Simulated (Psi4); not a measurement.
# C3H7Br (1-bromopropane) at PBE/def2-SVP, part 2 of 2

Psi4 1.11. The steps go on from the part before.

### 3 The distorted shape

File c3h7br.xyz:

```xyz
11
C3H7Br
C     -1.736112     1.986562     1.284390
C     -1.413412     0.552062     1.658090
C      0.751200    -0.933400    -0.376500
Br     0.042600    -1.165200    -2.181600
H     -2.201212     2.039162     0.298190
H     -2.423512     2.431762     2.006190
H     -0.831312     2.600162     1.260790
H     -2.328712    -0.044538     1.708590
H     -0.968112     0.522062     2.660790
H      1.664500    -0.352300    -0.499500
H      1.004600    -1.937400    -0.042700
```

File run.py:

```python
import psi4

psi4.set_memory(1600000000)
psi4.set_num_threads(1)
psi4.set_output_file('psi4.out', False)

with open('c3h7br.xyz') as f:
    atoms = ''.join(f.readlines()[2:])
mol = psi4.geometry('0 1\n' + atoms + 'symmetry c1\nno_reorient\nno_com')

options = {'basis': 'def2-SVP', 'reference': 'rks', 'puream': True, 'e_convergence': 1e-09, 'd_convergence': 1e-08, 'scf_type': 'pk', 'dft_radial_points': 99, 'dft_spherical_points': 590}
psi4.set_options(options)

energy_value, wavefunction = psi4.energy('pbe', return_wfn=True)
psi4.oeprop(wavefunction, 'WIBERG_LOWDIN_INDICES', 'DIPOLE', 'LOWDIN_CHARGES', title='PBE')
print(f'pbe energy: {energy_value:.10f} Eh')
```

On the command line:

```bash
$ python run.py
```

psi4.out:

```text
Psi4 1.11 release

   => Loading Basis Set <=

    Name: DEF2-SVP
    Role: ORBITAL
    Keyword: BASIS

         ---------------------------------------------------------
                                   SCF
                              RKS Reference
                        1 Threads,   1525 MiB Core
         ---------------------------------------------------------

  ==> Geometry <==

    Molecular point group: c1
    Full point group: C1

    Geometry (in Angstrom), charge = 0, multiplicity = 1:

       Center              X                  Y                   Z               Mass
    ------------   -----------------  -----------------  -----------------  -----------------
         C           -1.736112000000     1.986562000000     1.284390000000    12.000000000000
         C           -1.413412000000     0.552062000000     1.658090000000    12.000000000000
         C            0.751200000000    -0.933400000000    -0.376500000000    12.000000000000
         BR           0.042600000000    -1.165200000000    -2.181600000000    78.918337600000
         H           -2.201212000000     2.039162000000     0.298190000000     1.007825032230
         H           -2.423512000000     2.431762000000     2.006190000000     1.007825032230
         H           -0.831312000000     2.600162000000     1.260790000000     1.007825032230
         H           -2.328712000000    -0.044538000000     1.708590000000     1.007825032230
         H           -0.968112000000     0.522062000000     2.660790000000     1.007825032230
         H            1.664500000000    -0.352300000000    -0.499500000000     1.007825032230
         H            1.004600000000    -1.937400000000    -0.042700000000     1.007825032230

  Running in c1 symmetry.

  Rotational constants: A =      0.17291  B =      0.02611  C =      0.02387 [cm^-1]
  Rotational constants: A =   5183.70083  B =    782.75699  C =    715.54661 [MHz]
  Nuclear repulsion =  198.297705686487745

  Charge       = 0
  Multiplicity = 1
  Electrons    = 60
  Nalpha       = 30
  Nbeta        = 30

  ==> Algorithm <==

  SCF Algorithm Type is PK.
  DIIS enabled.
  MOM disabled.
  Fractional occupation disabled.
  Guess Type is SAD.
  Energy threshold   = 1.00e-09
  Density threshold  = 1.00e-08
  Integral threshold = 1.00e-12

  ==> Primary Basis <==

  Basis Set: DEF2-SVP
    Blend: DEF2-SVP
    Number of shells: 51
    Number of basis functions: 109
    Number of Cartesian functions: 115
    Spherical Harmonics?: true
    Max angular momentum: 2

  ==> DFT Potential <==

   => LibXC <=

    Version 7.1.2

   => Composite Functional: PBE <=

    PBE GGA Exchange-Correlation Functional

    Deriv               =              1
    GGA                 =           TRUE
    Meta                =          FALSE

    Exchange Hybrid     =          FALSE
    MP2 Hybrid          =          FALSE

   => Exchange Functionals <=

    1.0000     XC_GGA_X_PBE

   => Correlation Functionals <=

    1.0000     XC_GGA_C_PBE

   => LibXC Density Thresholds  <==

    XC_GGA_C_PBE:  1.00E-12
    XC_GGA_X_PBE:  1.00E-15

   => Molecular Quadrature <=

    Radial Scheme          =       TREUTLER
    Pruning Scheme         =           NONE
    Nuclear Scheme         =       TREUTLER

    Blocking Scheme        =         OCTREE
    BS radius alpha        =              1
    Pruning alpha          =              1
    Radial Points          =             99
    Spherical Points       =            590
    Total Points           =         605520
    Total Blocks           =           4304
    Max Points             =            256
    Max Functions          =             99
    Weights Tolerance      =       1.00E-15

  ==> Integral Setup <==

  Using in-core PK algorithm.
   Calculation information:
      Number of atoms:                  11
      Number of AO shells:              51
      Number of primitives:            101
      Number of atomic orbitals:       115
      Number of basis functions:       109

      Integral cutoff                 1.00e-12
      Number of threads:                 1

  Performing in-core PK
  Using 35946020 doubles for integral storage.
  We computed 621215 shell quartets total.
  Whereas there are 879801 unique shell quartets.

  ==> DiskJK: Disk-Based J/K Matrices <==

    J tasked:                  Yes
    K tasked:                   No
    wK tasked:                  No
    Memory [MiB]:             1076
    Schwarz Cutoff:          1E-12

  Cached 5.6% of DFT collocation blocks in 0.064 [GiB].

  Minimum eigenvalue in the overlap matrix is 4.8146447472E-03.
  Reciprocal condition number of the overlap matrix is 8.7032474504E-04.
    Using symmetric orthogonalization.

  ==> Pre-Iterations <==

  SCF Guess: Superposition of Atomic Densities via on-the-fly atomic UHF (no occupation information).

   -------------------------
    Irrep   Nso     Nmo
   -------------------------
     A        109     109
   -------------------------
    Total     109     109
   -------------------------

  ==> Iterations <==

                        Total Energy        Delta E     RMS |[F,P]|

   @RKS iter SAD: -2689.42141787741002   -2.68942e+03   0.00000e+00
   @RKS iter   1: -2690.49390410108435   -1.07249e+00   1.54275e-02 ADIIS/DIIS
   @RKS iter   2: -2686.04580959537407    4.44809e+00   2.01963e-02 ADIIS/DIIS
   @RKS iter   3: -2690.55313403664513   -4.50732e+00   1.06662e-02 ADIIS/DIIS
   @RKS iter   4: -2691.30391687044403   -7.50783e-01   5.28897e-03 ADIIS/DIIS
   @RKS iter   5: -2691.14986832154864    1.54049e-01   5.67008e-03 ADIIS/DIIS
   @RKS iter   6: -2691.40363286625779   -2.53765e-01   3.22090e-03 ADIIS/DIIS
   @RKS iter   7: -2691.53857038049364   -1.34938e-01   1.28744e-03 ADIIS/DIIS
   @RKS iter   8: -2691.54390905490072   -5.33867e-03   1.08911e-03 ADIIS/DIIS
   @RKS iter   9: -2691.54402251255215   -1.13458e-04   1.07593e-03 ADIIS/DIIS
   @RKS iter  10: -2691.50101860242194    4.30039e-02   2.21853e-03 ADIIS/DIIS
   @RKS iter  11: -2691.55177944129400   -5.07608e-02   5.90664e-04 ADIIS/DIIS
   @RKS iter  12: -2691.55558555790503   -3.80612e-03   5.48077e-05 DIIS
   @RKS iter  13: -2691.55560048542611   -1.49275e-05   4.03539e-05 DIIS
   @RKS iter  14: -2691.55561650585696   -1.60204e-05   1.42062e-05 DIIS
   @RKS iter  15: -2691.55561859520640   -2.08935e-06   3.55453e-06 DIIS
   @RKS iter  16: -2691.55561871958935   -1.24383e-07   9.32609e-07 DIIS
   @RKS iter  17: -2691.55561872834642   -8.75707e-09   2.47151e-07 DIIS
   @RKS iter  18: -2691.55561872882299   -4.76575e-10   1.15517e-07 DIIS
   @RKS iter  19: -2691.55561872896942   -1.46429e-10   1.94661e-09 DIIS
  Energy and wave function converged.

  ==> Post-Iterations <==

   Electrons on quadrature grid:
      Ntotal   =   59.9999998706 ; deviation = -1.294e-07

    Orbital Energies [Eh]
    ---------------------

    Doubly Occupied:

       1A   -480.935122     2A    -61.775693     3A    -55.706429
       4A    -55.703170     5A    -55.702257     6A     -9.952919
       7A     -9.930648     8A     -9.902127     9A     -8.400904
      10A     -6.281529    11A     -6.270550    12A     -6.267660
      13A     -2.483176    14A     -2.480879    15A     -2.478804
      16A     -2.470653    17A     -2.470531    18A     -0.724739
      19A     -0.682973    20A     -0.570587    21A     -0.541238
      22A     -0.398271    23A     -0.379621    24A     -0.377927
      25A     -0.345739    26A     -0.335321    27A     -0.307685
      28A     -0.274893    29A     -0.237431    30A     -0.184790

    Virtual:

      31A     -0.147359    32A     -0.017838    33A      0.044090
      34A      0.075404    35A      0.089333    36A      0.096219
      37A      0.109610    38A      0.112693    39A      0.130591
      40A      0.196125    41A      0.305771    42A      0.349532
      43A      0.367125    44A      0.390001    45A      0.395721
      46A      0.406707    47A      0.432236    48A      0.462004
      49A      0.487440    50A      0.488884    51A      0.501126
      52A      0.547133    53A      0.550659    54A      0.559766
      55A      0.571737    56A      0.582542    57A      0.596443
      58A      0.620409    59A      0.622478    60A      0.629384
      61A      0.641206    62A      0.648409    63A      0.650078
      64A      0.670203    65A      0.682923    66A      0.720229
      67A      0.849448    68A      0.915527    69A      1.055990
      70A      1.077061    71A      1.205023    72A      1.291890
      73A      1.304135    74A      1.382979    75A      1.465497
      76A      1.514237    77A      1.536917    78A      1.558929
      79A      1.601223    80A      1.675907    81A      1.708811
      82A      1.728275    83A      1.752032    84A      1.769395
      85A      1.843443    86A      1.857180    87A      1.867869
      88A      1.975114    89A      2.050496    90A      2.089991
      91A      2.106551    92A      2.156039    93A      2.285829
      94A      2.305306    95A      2.347587    96A      2.436727
      97A      2.471178    98A      2.625898    99A      2.679000
     100A      2.763578   101A      2.822587   102A      2.841348
     103A      2.869235   104A      2.936607   105A      3.314400
     106A      3.317467   107A      3.389424   108A      3.393378
     109A      3.615980

    Final Occupation by Irrep:
              A
    DOCC [    30 ]
    NA   [    30 ]
    NB   [    30 ]

  @RKS Final Energy: -2691.55561872896942

   => Energetics <=

    Nuclear Repulsion Energy =            198.2977056864877454
    One-Electron Energy =               -4133.8555894129967783
    Two-Electron Energy =                1353.4235054624843997
    DFT Exchange-Correlation Energy =    -109.4212404649450718
    Empirical Dispersion Energy =           0.0000000000000000
    VV10 Nonlocal Energy =                  0.0000000000000000
    Total Energy =                      -2691.5556187289694208

Computation Completed

Properties will be evaluated at   0.000000,   0.000000,   0.000000 [a0]

Properties computed using the SCF density matrix

 Multipole Moments:

 ------------------------------------------------------------------------------------
     Multipole            Electronic (a.u.)      Nuclear  (a.u.)        Total (a.u.)
 ------------------------------------------------------------------------------------

 L = 1.  Multiply by 2.5417464519 to convert [e a0] to [Debye]
 Dipole X            :         35.7916146          -35.8721117           -0.0804971
 Dipole Y            :         49.2752668          -48.9283088            0.3469579
 Dipole Z            :        101.8030992         -101.2284145            0.5746847
 Magnitude           :                                                    0.6761081

 ------------------------------------------------------------------------------------

	total time  =         25 seconds =       0.42 minutes

Properties will be evaluated at   0.000000,   0.000000,   0.000000 [a0]

Properties computed using the PBE density matrix

 Multipole Moments:

 ------------------------------------------------------------------------------------
     Multipole            Electronic (a.u.)      Nuclear  (a.u.)        Total (a.u.)
 ------------------------------------------------------------------------------------

 L = 1.  Multiply by 2.5417464519 to convert [e a0] to [Debye]
 Dipole X            :         35.7916146          -35.8721117           -0.0804971
 Dipole Y            :         49.2752668          -48.9283088            0.3469579
 Dipole Z            :        101.8030992         -101.2284145            0.5746847
 Magnitude           :                                                    0.6761081

 ------------------------------------------------------------------------------------
  Lowdin Charges: (a.u.)
   Center  Symbol    Alpha    Beta     Spin     Total
       1     C     3.04069  3.04069  0.00000 -0.08138
       2     C     3.00830  3.00830  0.00000 -0.01661
       3     C     3.09346  3.09346  0.00000 -0.18692
       4    BR    17.46064 17.46064  0.00000  0.07871
       5     H     0.48153  0.48153  0.00000  0.03693
       6     H     0.47571  0.47571  0.00000  0.04858
       7     H     0.48184  0.48184  0.00000  0.03632
       8     H     0.48822  0.48822  0.00000  0.02356
       9     H     0.48874  0.48874  0.00000  0.02253
      10     H     0.49041  0.49041  0.00000  0.01919
      11     H     0.49046  0.49046  0.00000  0.01908

  Total alpha = 30.00000, Total beta = 30.00000, Total charge =  0.00000

  Wiberg Bond Indices using Orthogonal Lowdin Orbitals:

  Irrep: 1 Size: 11 x 11

                 1                   2                   3                   4                   5

    1     0.00000000000000     1.16009005552570     0.02857924173381     0.00705864170624     0.95634742323063
    2     1.16009005552570     0.00000000000000     0.64302484640212     0.16894522411046     0.04155822055819
    3     0.02857924173381     0.64302484640212     0.00000000000000     1.28168365563709     0.00605296275102
    4     0.00705864170624     0.16894522411046     1.28168365563709     0.00000000000000     0.00220095378662
    5     0.95634742323063     0.04155822055819     0.00605296275102     0.00220095378662     0.00000000000000
    6     0.91902141105551     0.04799592650270     0.03978354948290     0.01058297159425     0.03310537793520
    7     0.95657955947701     0.04177717943461     0.00601322792493     0.00154230390006     0.03315603186739
    8     0.04432576900882     0.97804401457987     0.01657005416690     0.00449429165925     0.00491034521204
    9     0.04453667444451     0.97730918724672     0.01634224871525     0.00524144002747     0.01265733378989
   10     0.00079414461587     0.01836000452422     1.00559590585950     0.04835174471325     0.00017724744622
   11     0.00094711322776     0.01816252374985     1.00610227199165     0.04867154052888     0.00017811213640

                 6                   7                   8                   9                  10

    1     0.91902141105551     0.95657955947701     0.04432576900882     0.04453667444451     0.00079414461587
    2     0.04799592650270     0.04177717943461     0.97804401457987     0.97730918724672     0.01836000452422
    3     0.03978354948290     0.00601322792493     0.01657005416690     0.01634224871525     1.00559590585950
    4     0.01058297159425     0.00154230390006     0.00449429165925     0.00524144002747     0.04835174471325
    5     0.03310537793520     0.03315603186739     0.00491034521204     0.01265733378989     0.00017724744622
    6     0.00000000000000     0.03326300304719     0.00262945702149     0.00272333770624     0.00113028178436
    7     0.03326300304719     0.00000000000000     0.01249403216910     0.00499158342279     0.00019213577199
    8     0.00262945702149     0.01249403216910     0.00000000000000     0.03519249808089     0.00056648049527
    9     0.00272333770624     0.00499158342279     0.03519249808089     0.00000000000000     0.00047741049614
   10     0.00113028178436     0.00019213577199     0.00056648049527     0.00047741049614     0.00000000000000
   11     0.00128020086832     0.00018409606419     0.00047170331279     0.00046600925218     0.03613991542768

                11

    1     0.00094711322776
    2     0.01816252374985
    3     1.00610227199165
    4     0.04867154052888
    5     0.00017811213640
    6     0.00128020086832
    7     0.00018409606419
    8     0.00047170331279
    9     0.00046600925218
   10     0.03613991542768
   11     0.00000000000000

  Atomic Valences:

 #  #
 Irrep: 1
      1:    4.118280034025864
      2:    4.095267182634432
      3:    4.049747964665173
      4:    1.578772767663562
      5:    1.090344008713594
      6:    1.091515516998169
      7:    1.090193153079246
      8:    1.099698645706427
      9:    1.099937723182086
     10:    1.111785271134505
     11:    1.112603486559695
```

On the terminal:

```text
pbe energy: -2691.5556187290 Eh
```

It took 26 s on 1 thread of Intel Xeon 6975P-C (Granite Rapids), shared host; peak memory 0.6 GiB.

### 4 Outcome

The summary covers parts 1 to 2.

Level: PBE/def2-SVP.

```
                                                         quantity           value
                                        first shape: total energy  -2691.73367 Eh
                                       first shape: dipole moment          1.90 D
                                         first shape: HOMO energy        -6.28 eV
                                         first shape: LUMO energy        -0.55 eV
                                       first shape: HOMO–LUMO gap         5.73 eV
                                    distorted shape: total energy  -2691.55562 Eh
                                   distorted shape: dipole moment          1.72 D
                                     distorted shape: HOMO energy        -5.03 eV
                                     distorted shape: LUMO energy        -4.01 eV
                                   distorted shape: HOMO–LUMO gap         1.02 eV
energy change with the C2–C3 bond stretched from 1.510 to 3.321 Å        4.845 eV
```

What this shows: One bond (distorted shape) is far stretched, which a spin-restricted single reference describes badly; a broken-symmetry solution may lie lower. With the C2–C3 bond stretched from 1.510 to 3.321 Å the energy rises by 4.84 eV (112 kcal/mol). The first shape isn't relaxed at this level, so the change isn't measured from a minimum. A restricted reference can't describe the breaking bond well at this length.
